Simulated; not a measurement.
# ClFGeH2O: molecular dynamics

Purpose: to follow the molecule's vibrations and see whether its bonds hold. The start is relaxed first. Runs: 100 steps of 0.5 fs under a Langevin thermostat at 300 K; 100 steps of 0.25 fs under a Nosé-Hoover thermostat at 200 K; 100 steps of 0.5 fs under a Langevin thermostat at 1000 K. SMILES of the start: [OH][Ge@@H]([F])[Cl].

Method: RKS B3LYP-D4/def2-SVP.

**1. Starting point**

Bond lengths: Ge1–O2 1.770 Å, O2–H3 1.010 Å, Ge1–H4 1.550 Å, Ge1–Cl5 2.218 Å, Ge1–F6 1.679 Å. Angles: Ge1–O2–H3 109.5°, O2–Ge1–H4 109.5°, O2–Ge1–Cl5 109.5°, O2–Ge1–F6 109.5°, H4–Ge1–Cl5 109.5°, H4–Ge1–F6 109.5°, Cl5–Ge1–F6 109.5°.

Structure file:

```xyz
6

Ge    0.0000    0.0000    0.0000
O     0.0000    0.0000    1.7700
H    -0.9095   -0.2814    2.1071
H     1.4616    0.0000   -0.5162
Cl   -1.0456    1.8115   -0.7393
F    -0.7913   -1.3709   -0.5594
```

**2. Preparing the start**

input.yaml reads:

```yaml
crystal:
  periodic: [false, false, false]
  atoms:
    - { symbol: Ge, position_ang: [0.0, 0.0, 0.0] }
    - { symbol: O, position_ang: [0.0, 0.0, 1.77] }
    - { symbol: H, position_ang: [-0.9095, -0.2814, 2.1071] }
    - { symbol: H, position_ang: [1.4616, 0.0, -0.5162] }
    - { symbol: Cl, position_ang: [-1.0456, 1.8115, -0.7393] }
    - { symbol: F, position_ang: [-0.7913, -1.3709, -0.5594] }
basis:
  gaussian: { orbitals: def2-SVP }
hamiltonian:
  xc: b3lyp
  dispersion: d4
relax:
  f_tol: 0.02
  max_steps: 40
```

Command:

```console
$ dft run input.yaml --threads 1 --pin off --max-ram 2048MiB --backend cpu --events-out ev --progress --plain --runs-dir out
```

What it wrote, cut to the lines that bear on the results:

```text
Warning: RAYON_NUM_THREADS=1 ignored (pool sized by the plan → 1); use --threads N
[...]
Functional definition: B3LYP
[...]
892 factors; integrals over basis functions are off by at most 3.4e-4 eV
[...]
mean field -73826.69032201 eV, -2713.0808278058 hartree, gradient 3.7e-5 eV, S^2 0.000000; 0 other end points of the search recorded, 0 dependent functions left out
[...]
reference -73826.69053050 eV, -2713.0808354678 hartree; 34, 34 occupied and 54, 54 virtual orbitals, 892 factors
relax step   1: F+E_penalty+E_count = -73826.89002876 eV  Δ(F+E_penalty+E_count) = +0.000e0 eV  max|allowed force component| = 2.401e0 eV/Å  Δτ_max = 0.0000 Å  (26 SCF iters, accepted)
[...]
relax step   3: F+E_penalty+E_count = -73827.04281684 eV  Δ(F+E_penalty+E_count) = -2.804e-2 eV  max|allowed force component| = 3.226e-1 eV/Å  Δτ_max = 0.0344 Å  (26 SCF iters, accepted)
[...]
relax step   5: F+E_penalty+E_count = -73827.04857527 eV  Δ(F+E_penalty+E_count) = -1.991e-3 eV  max|allowed force component| = 3.104e-1 eV/Å  Δτ_max = 0.0453 Å  (27 SCF iters, accepted)
[...]
relax step   7: F+E_penalty+E_count = -73827.05097914 eV  Δ(F+E_penalty+E_count) = -2.676e-4 eV  max|allowed force component| = 1.341e-2 eV/Å  Δτ_max = 0.0073 Å  (27 SCF iters, accepted)
[...]
relax step   9: F+E_penalty+E_count = -73827.05105188 eV  Δ(F+E_penalty+E_count) = -7.274e-5 eV  max|allowed force component| = 2.447e-2 eV/Å  Δτ_max = 0.0104 Å  (26 SCF iters, accepted)
[...]
relax step  10: F+E_penalty+E_count = -73827.05107420 eV  Δ(F+E_penalty+E_count) = -2.232e-5 eV  max|allowed force component| = 2.003e-3 eV/Å  Δτ_max = 0.0055 Å  (24 SCF iters, accepted)
892 factors; integrals over basis functions are off by at most 3.4e-4 eV
[...]
mean field -73826.84963643 eV, -2713.0866825028 hartree, gradient 1.5e-5 eV, S^2 0.000000; 1 other end points of the search recorded, 0 dependent functions left out
[...]
reference -73826.84983988 eV, -2713.0866899796 hartree; 34, 34 occupied and 54, 54 virtual orbitals, 892 factors
Total energy: -73827.05127765 eV, -2713.0940926811 hartree
Atom 0 at     0.029030     0.002815    -0.003946 Å, force     0.000008    -0.000563     0.000402 eV/Å
Atom 1 at    -0.004647    -0.122373     1.748296 Å, force    -0.000817     0.000011     0.000364 eV/Å
Atom 2 at    -0.893112    -0.082235     2.130121 Å, force     0.002003     0.000687    -0.001678 eV/Å
Atom 3 at     1.478014     0.010779    -0.473785 Å, force    -0.001031    -0.000091     0.001208 eV/Å
Atom 4 at    -1.090328     1.720068    -0.670389 Å, force    -0.000308     0.000265     0.000338 eV/Å
Atom 5 at    -0.803756    -1.369854    -0.668097 Å, force     0.000146    -0.000309    -0.000634 eV/Å
Dipole moment:     0.095065     0.101972     0.160411 e Å
```

Wall time 42 s (1 thread of Arm Neoverse V1, shared host); peak memory 0.18 GiB.

Relaxation path:

| step | energy from step 1 (eV) | largest force component (eV/Å) |
| --- | --- | --- |
| 1 | 0.0000 | 2.4011 |
| 2 | -0.1248 | 0.8817 |
| 3 | -0.1528 | 0.3226 |
| 4 | -0.1566 | 0.1354 |
| 5 | -0.1585 | 0.3104 |
| 6 | -0.1607 | 0.0333 |
| 7 | -0.1610 | 0.0134 |
| 8x | -0.1608 | 0.1095 |
| 9 | -0.1610 | 0.0245 |
| 10 | -0.1610 | 0.0020 |

Step 1 is the start. 1 step was tried and not accepted (marked x).

After: Bond lengths: Ge1–O2 1.757 Å, O2–H3 0.968 Å, Ge1–H4 1.523 Å, Ge1–Cl5 2.155 Å, Ge1–F6 1.737 Å. Angles: Ge1–O2–H3 114.1°, O2–Ge1–H4 109.0°, O2–Ge1–Cl5 110.8°, O2–Ge1–F6 108.4°, H4–Ge1–Cl5 113.2°, H4–Ge1–F6 110.0°, Cl5–Ge1–F6 105.2°.

**3. Run 1**

100 steps of 0.5 fs under a Langevin thermostat at 300 K, from the relaxed start.

input.yaml reads:

```yaml
crystal:
  periodic: [false, false, false]
  atoms:
    - { symbol: Ge, position_ang: [0.02903, 0.002815, -0.003946] }
    - { symbol: O, position_ang: [-0.004647, -0.122373, 1.748296] }
    - { symbol: H, position_ang: [-0.893112, -0.082235, 2.130121] }
    - { symbol: H, position_ang: [1.478014, 0.010779, -0.473785] }
    - { symbol: Cl, position_ang: [-1.090328, 1.720068, -0.670389] }
    - { symbol: F, position_ang: [-0.803756, -1.369854, -0.668097] }
basis:
  gaussian: { orbitals: def2-SVP }
hamiltonian:
  xc: b3lyp
  dispersion: d4
md:
  timestep: 0.5
  n_steps: 100
  ensemble: nvt_langevin
  temperature: 300.0
  initial_velocities: maxwell_boltzmann
  seed: 970220
  friction: 1.0
```

Command:

```console
$ dft run input.yaml --threads 1 --pin off --max-ram 2048MiB --backend cpu --events-out ev --progress --plain --runs-dir out
```

What it wrote, cut to the lines that bear on the results:

```text
Warning: RAYON_NUM_THREADS=1 ignored (pool sized by the plan → 1); use --threads N
[...]
[... 1 set-up line as earlier in the session ...]
[...]
892 factors; integrals over basis functions are off by at most 3.6e-4 eV
[...]
mean field -73826.84962331 eV, -2713.0866820206 hartree, gradient 3.7e-5 eV, S^2 0.000000; 0 other end points of the search recorded, 0 dependent functions left out
[...]
reference -73826.84982766 eV, -2713.0866895305 hartree; 34, 34 occupied and 54, 54 virtual orbitals, 892 factors
md step     0: t =     0.00 fs  T =   250.0 K  F+E_penalty+E_count = -73827.05106110 eV  E_kin = 0.193890 eV  (25 SCF iters)
[...]
md step    12: t =     6.00 fs  T =   329.7 K  F+E_penalty+E_count = -73827.00141836 eV  E_kin = 0.255703 eV  (27 SCF iters, 3 dispersion substeps)
[...]
md step    24: t =    12.00 fs  T =   246.9 K  F+E_penalty+E_count = -73827.02911765 eV  E_kin = 0.191482 eV  (27 SCF iters, 3 dispersion substeps)
[...]
md step    36: t =    18.00 fs  T =   264.0 K  F+E_penalty+E_count = -73827.01906823 eV  E_kin = 0.204754 eV  (24 SCF iters, 3 dispersion substeps)
[...]
md step    48: t =    24.00 fs  T =   330.6 K  F+E_penalty+E_count = -73826.95832865 eV  E_kin = 0.256372 eV  (27 SCF iters, 3 dispersion substeps)
md step    49: t =    24.50 fs  T =   371.0 K  F+E_penalty+E_count = -73826.92686368 eV  E_kin = 0.287745 eV  (27 SCF iters, 3 dispersion substeps)
```

**4. The output, continued: dynamics from the start**

The log, continued, cut to the lines that bear on the results:

```text
md step    50: t =    25.00 fs  T =   294.6 K  F+E_penalty+E_count = -73826.90597466 eV  E_kin = 0.228478 eV  (27 SCF iters, 3 dispersion substeps)
[...]
md step    62: t =    31.00 fs  T =   288.1 K  F+E_penalty+E_count = -73826.97937487 eV  E_kin = 0.223413 eV  (27 SCF iters, 3 dispersion substeps)
[...]
md step    74: t =    37.00 fs  T =   254.1 K  F+E_penalty+E_count = -73826.98374071 eV  E_kin = 0.197094 eV  (27 SCF iters, 3 dispersion substeps)
[...]
md step    86: t =    43.00 fs  T =   137.7 K  F+E_penalty+E_count = -73826.97020555 eV  E_kin = 0.106807 eV  (27 SCF iters, 3 dispersion substeps)
[...]
md step    98: t =    49.00 fs  T =   295.0 K  F+E_penalty+E_count = -73827.01474687 eV  E_kin = 0.228819 eV  (25 SCF iters, 3 dispersion substeps)
[...]
md step    99: t =    49.50 fs  T =   396.5 K  F+E_penalty+E_count = -73827.01470903 eV  E_kin = 0.307472 eV  (27 SCF iters, 3 dispersion substeps)
[...]
md step   100: t =    50.00 fs  T =   294.2 K  F+E_penalty+E_count = -73827.01068349 eV  E_kin = 0.228139 eV  (27 SCF iters, 3 dispersion substeps)
Total energy: -73827.01088746 eV, -2713.0926083687 hartree
Atom 0 at     0.023819    -0.000847    -0.016848 Å, force     0.780460     0.433916    -0.217106 eV/Å
Atom 1 at    -0.056534    -0.145945     1.727058 Å, force     0.270372     0.024995    -0.033520 eV/Å
Atom 2 at    -0.959656     0.018972     2.010150 Å, force    -0.364252     0.024043     0.380720 eV/Å
Atom 3 at     1.474798     0.116736    -0.525945 Å, force    -0.257669    -0.189508     0.182111 eV/Å
Atom 4 at    -1.066141     1.735772    -0.671508 Å, force    -0.191138     0.004118    -0.029709 eV/Å
Atom 5 at    -0.746033    -1.399850    -0.659862 Å, force    -0.237773    -0.297564    -0.282497 eV/Å
Dipole moment:     0.074741     0.130311     0.120813 e Å
```

Wall time 6 min (1 thread of Arm Neoverse V1, shared host); peak memory 0.18 GiB.

**5. The trajectory**

One step in 6; energies are changes from step 0:

```
time (fs)  T (K)  potential energy change (meV/atom)
      0.0    250                                 0.0
      3.0    358                                 1.6
      6.0    330                                 8.3
      9.0    325                                16.4
     12.0    247                                 3.7
     15.0    214                                 3.2
     18.0    264                                 5.3
     21.0    382                                 4.2
     24.0    331                                15.5
     27.0    345                                14.2
     30.0    170                                11.4
     33.0    160                                11.4
     36.0    261                                10.4
     39.0    449                                19.6
     42.0    374                                13.9
     45.0    259                                 6.7
     48.0    142                                 5.3
     50.0    294                                 6.7
```

time (fs), T (K) and a bar:
```
      0.0        250 ########
      2.0        364 ################
      4.5        256 ########
      6.5        442 #####################
      8.5        364 ################
     11.0        355 ###############
     13.0        225 ######
     15.0        214 #####
     17.5        162 #
     19.5        266 #########
     21.5        409 ###################
     24.0        331 #############
     26.0        376 ################
     28.5        568 ##############################
     30.5        327 #############
     32.5        166 ##
     35.0        200 ####
     37.0        254 ########
     39.0        449 ######################
     41.5        505 ##########################
     43.5        237 #######
     45.5        406 ###################
     48.0        142 
     50.0        294 ###########
```

**6. Positions and forces**

Extended XYZ, with forces in eV/Å:

```xyz
6
time_fs=6.0 T=330 dE=0.0496
Ge    0.028    0.010    0.001    0.791   -0.383   -0.265
O    -0.029   -0.113    1.749    0.514   -0.074   -0.056
H    -0.882    0.007    2.167   -0.459    0.054    0.097
H     1.560    0.032   -0.423   -1.032   -0.035    0.196
Cl   -1.095    1.719   -0.659   -0.040    0.053   -0.084
F    -0.781   -1.392   -0.670    0.225    0.384    0.112
6
time_fs=12.5 T=213 dE=0.0188
Ge    0.034    0.011   -0.003    0.523   -0.150   -0.291
O    -0.049   -0.132    1.731    0.349    0.016    0.357
H    -0.924   -0.065    2.123   -0.287    0.026    0.058
H     1.525   -0.016   -0.432   -0.476    0.102    0.103
Cl   -1.087    1.717   -0.677   -0.012    0.066   -0.071
F    -0.764   -1.382   -0.657   -0.098   -0.061   -0.155
6
time_fs=19.0 T=298 dE=0.0148
Ge    0.028    0.010   -0.007    0.396   -0.110   -0.249
O    -0.048   -0.123    1.729   -0.390    0.078    0.675
H    -0.933   -0.017    2.128    0.425   -0.056   -0.259
H     1.505    0.009   -0.438   -0.267    0.043    0.045
Cl   -1.073    1.731   -0.678   -0.065    0.021   -0.079
F    -0.752   -1.397   -0.658   -0.100    0.024   -0.133
6
time_fs=25.0 T=295 dE=0.1451
Ge    0.027    0.013   -0.015   -0.691    0.225    0.426
O    -0.062   -0.152    1.718    3.062   -0.078   -0.825
H    -0.906   -0.107    2.064   -3.007    0.142    1.282
H     1.420    0.108   -0.458    1.161   -0.069   -0.338
Cl   -1.062    1.734   -0.670   -0.259    0.197   -0.125
F    -0.764   -1.380   -0.633   -0.268   -0.417   -0.419
6
time_fs=31.0 T=288 dE=0.0717
Ge    0.014    0.003   -0.010    0.648    1.092   -0.312
O    -0.031   -0.129    1.713   -0.778   -0.060    1.068
H    -0.956   -0.159    2.038    0.638   -0.003   -0.014
H     1.445    0.160   -0.467    0.261   -0.218   -0.106
Cl   -1.070    1.737   -0.674   -0.255    0.049   -0.078
F    -0.763   -1.381   -0.624   -0.514   -0.860   -0.559
6
time_fs=37.5 T=166 dE=0.0839
Ge    0.014   -0.004   -0.010    0.082    0.944   -0.485
O    -0.056   -0.132    1.710    1.588   -0.077    0.243
H    -0.917   -0.122    2.082   -1.496    0.013    0.656
H     1.413    0.144   -0.540    0.419   -0.209    0.025
Cl   -1.067    1.744   -0.672   -0.197   -0.036   -0.024
F    -0.768   -1.388   -0.640   -0.395   -0.635   -0.417
6
time_fs=44.0 T=386 dE=0.0407
Ge    0.013   -0.004   -0.014    0.574    0.459   -0.614
O    -0.071   -0.143    1.711   -0.358    0.052    0.905
H    -0.976   -0.042    2.066    0.444   -0.058   -0.135
H     1.448    0.070   -0.556   -0.138   -0.114    0.235
Cl   -1.062    1.739   -0.672   -0.195    0.047   -0.062
F    -0.765   -1.399   -0.648   -0.328   -0.388   -0.329
6
time_fs=50.0 T=294 dE=0.0404
Ge    0.024   -0.001   -0.017    0.780    0.434   -0.217
O    -0.057   -0.146    1.727    0.270    0.025   -0.034
H    -0.960    0.019    2.010   -0.364    0.024    0.381
H     1.475    0.117   -0.526   -0.258   -0.190    0.182
Cl   -1.066    1.736   -0.671   -0.191    0.004   -0.030
F    -0.746   -1.400   -0.660   -0.238   -0.298   -0.282
```

On run 1: Against a set 300 K the second half averages 294 K with a spread of 110 K. A friction of 1 per fs wipes out velocities within 1 fs: the temperature is held, but the motion is overdamped and says nothing of rates. The bonding pattern survives the run.

**7. Run 2**

100 steps of 0.25 fs under a Nosé-Hoover thermostat at 200 K, from the relaxed start.

input.yaml: that of step 3 with these lines changed.

```diff
@@ -15,8 +15,7 @@
 md:
-  timestep: 0.5
+  timestep: 0.25
   n_steps: 100
-  ensemble: nvt_langevin
-  temperature: 300.0
+  ensemble: nvt_nose_hoover
+  temperature: 200.0
   initial_velocities: maxwell_boltzmann
-  seed: 970220
-  friction: 1.0
+  seed: 475398
```

Command:

```console
$ dft run input.yaml --threads 1 --pin off --max-ram 2048MiB --backend cpu --events-out ev --progress --plain --runs-dir out
```

What it wrote, cut to the lines that bear on the results:

```text
Warning: RAYON_NUM_THREADS=1 ignored (pool sized by the plan → 1); use --threads N
[...]
[... 1 set-up line as earlier in the session ...]
[...]
892 factors; integrals over basis functions are off by at most 3.6e-4 eV
[...]
mean field -73826.84962331 eV, -2713.0866820206 hartree, gradient 3.7e-5 eV, S^2 0.000000; 0 other end points of the search recorded, 0 dependent functions left out
[...]
reference -73826.84982766 eV, -2713.0866895305 hartree; 34, 34 occupied and 54, 54 virtual orbitals, 892 factors
md step     0: t =     0.00 fs  T =   200.0 K  F+E_penalty+E_count = -73827.05106110 eV  E_kin = 0.103408 eV  conserved = -73826.94765310 eV  (25 SCF iters)
[...]
md step    12: t =     3.00 fs  T =   162.8 K  F+E_penalty+E_count = -73827.03175568 eV  E_kin = 0.084151 eV  conserved = -73826.94760828 eV  (21 SCF iters)
[...]
md step    24: t =     6.00 fs  T =   158.1 K  F+E_penalty+E_count = -73827.02934083 eV  E_kin = 0.081735 eV  conserved = -73826.94763578 eV  (21 SCF iters)
[...]
md step    36: t =     9.00 fs  T =   125.8 K  F+E_penalty+E_count = -73827.01258152 eV  E_kin = 0.065041 eV  conserved = -73826.94762612 eV  (21 SCF iters)
[...]
md step    48: t =    12.00 fs  T =    94.4 K  F+E_penalty+E_count = -73826.99624847 eV  E_kin = 0.048801 eV  conserved = -73826.94760758 eV  (27 SCF iters)
md step    49: t =    12.25 fs  T =    95.7 K  F+E_penalty+E_count = -73826.99693248 eV  E_kin = 0.049489 eV  conserved = -73826.94761111 eV  (21 SCF iters)
```

**8. More of the same log: dynamics from the start**

Output, continued, cut to the lines that bear on the results:

```text
md step    50: t =    12.50 fs  T =    97.5 K  F+E_penalty+E_count = -73826.99782998 eV  E_kin = 0.050391 eV  conserved = -73826.94761499 eV  (21 SCF iters)
[...]
md step    62: t =    15.50 fs  T =   112.1 K  F+E_penalty+E_count = -73827.00526897 eV  E_kin = 0.057943 eV  conserved = -73826.94764062 eV  (21 SCF iters)
[...]
md step    74: t =    18.50 fs  T =    89.0 K  F+E_penalty+E_count = -73826.99316037 eV  E_kin = 0.046040 eV  conserved = -73826.94760480 eV  (26 SCF iters)
[...]
md step    86: t =    21.50 fs  T =   117.0 K  F+E_penalty+E_count = -73827.00746113 eV  E_kin = 0.060519 eV  conserved = -73826.94765037 eV  (23 SCF iters)
[...]
md step    98: t =    24.50 fs  T =    92.1 K  F+E_penalty+E_count = -73826.99424142 eV  E_kin = 0.047618 eV  conserved = -73826.94762097 eV  (27 SCF iters)
[...]
md step    99: t =    24.75 fs  T =    88.6 K  F+E_penalty+E_count = -73826.99241136 eV  E_kin = 0.045813 eV  conserved = -73826.94761853 eV  (21 SCF iters)
[...]
md step   100: t =    25.00 fs  T =    85.4 K  F+E_penalty+E_count = -73826.99071791 eV  E_kin = 0.044142 eV  conserved = -73826.94761662 eV  (26 SCF iters)
Total energy: -73826.99092380 eV, -2713.0918747177 hartree
Atom 0 at    -0.008151     0.022705     0.010648 Å, force     1.264524    -0.409676    -0.263490 eV/Å
Atom 1 at     0.063178    -0.198644     1.752312 Å, force     0.105759     0.192313    -0.071905 eV/Å
Atom 2 at    -0.771165    -0.296083     2.224051 Å, force    -0.223261    -0.005222     0.004257 eV/Å
Atom 3 at     1.460114     0.090687    -0.523528 Å, force    -0.565504    -0.058109     0.303123 eV/Å
Atom 4 at    -1.066282     1.726179    -0.708691 Å, force    -0.383205     0.278933     0.050416 eV/Å
Atom 5 at    -0.769122    -1.385960    -0.658145 Å, force    -0.198313     0.001761    -0.022401 eV/Å
Dipole moment:     0.005248     0.111387     0.218494 e Å
```

Wall time 5.6 min (1 thread of Arm Neoverse V1, shared host); peak memory 0.18 GiB.

**9. Frames and traces**

One step in 8; energies are changes from step 0:

| time (fs) | T (K) | potential energy change (meV/atom) | conserved energy change (meV/atom) |
| --- | --- | --- | --- |
| 0.0 | 200 | 0.0 | 0.00 |
| 2.0 | 178 | 1.9 | 0.00 |
| 4.0 | 156 | 3.8 | 0.01 |
| 6.0 | 158 | 3.6 | 0.00 |
| 8.0 | 144 | 4.8 | 0.00 |
| 10.0 | 107 | 8.1 | 0.01 |
| 12.0 | 94 | 9.1 | 0.01 |
| 14.0 | 110 | 7.8 | 0.00 |
| 16.0 | 109 | 7.9 | 0.00 |
| 18.0 | 91 | 9.5 | 0.01 |
| 20.0 | 99 | 8.8 | 0.01 |
| 22.0 | 119 | 7.1 | 0.00 |
| 24.0 | 100 | 8.8 | 0.00 |
| 25.0 | 85 | 10.1 | 0.01 |

time (fs), T (K) and a bar:
```
      0.0        200 ##############################
      1.0        193 ############################
      2.2        174 #######################
      3.2        160 ####################
      4.2        155 ##################
      5.5        157 ###################
      6.5        158 ###################
      7.5        151 #################
      8.8        131 ############
      9.8        111 #######
     10.8         97 ###
     12.0         94 ##
     13.0        102 ####
     14.2        111 #######
     15.2        113 #######
     16.2        107 ######
     17.5         95 ##
     18.5         89 #
     19.5         94 ##
     20.8        110 ######
     21.8        118 #########
     22.8        116 ########
     24.0        100 ####
     25.0         85
```

(Continued in part 2 of 2.)
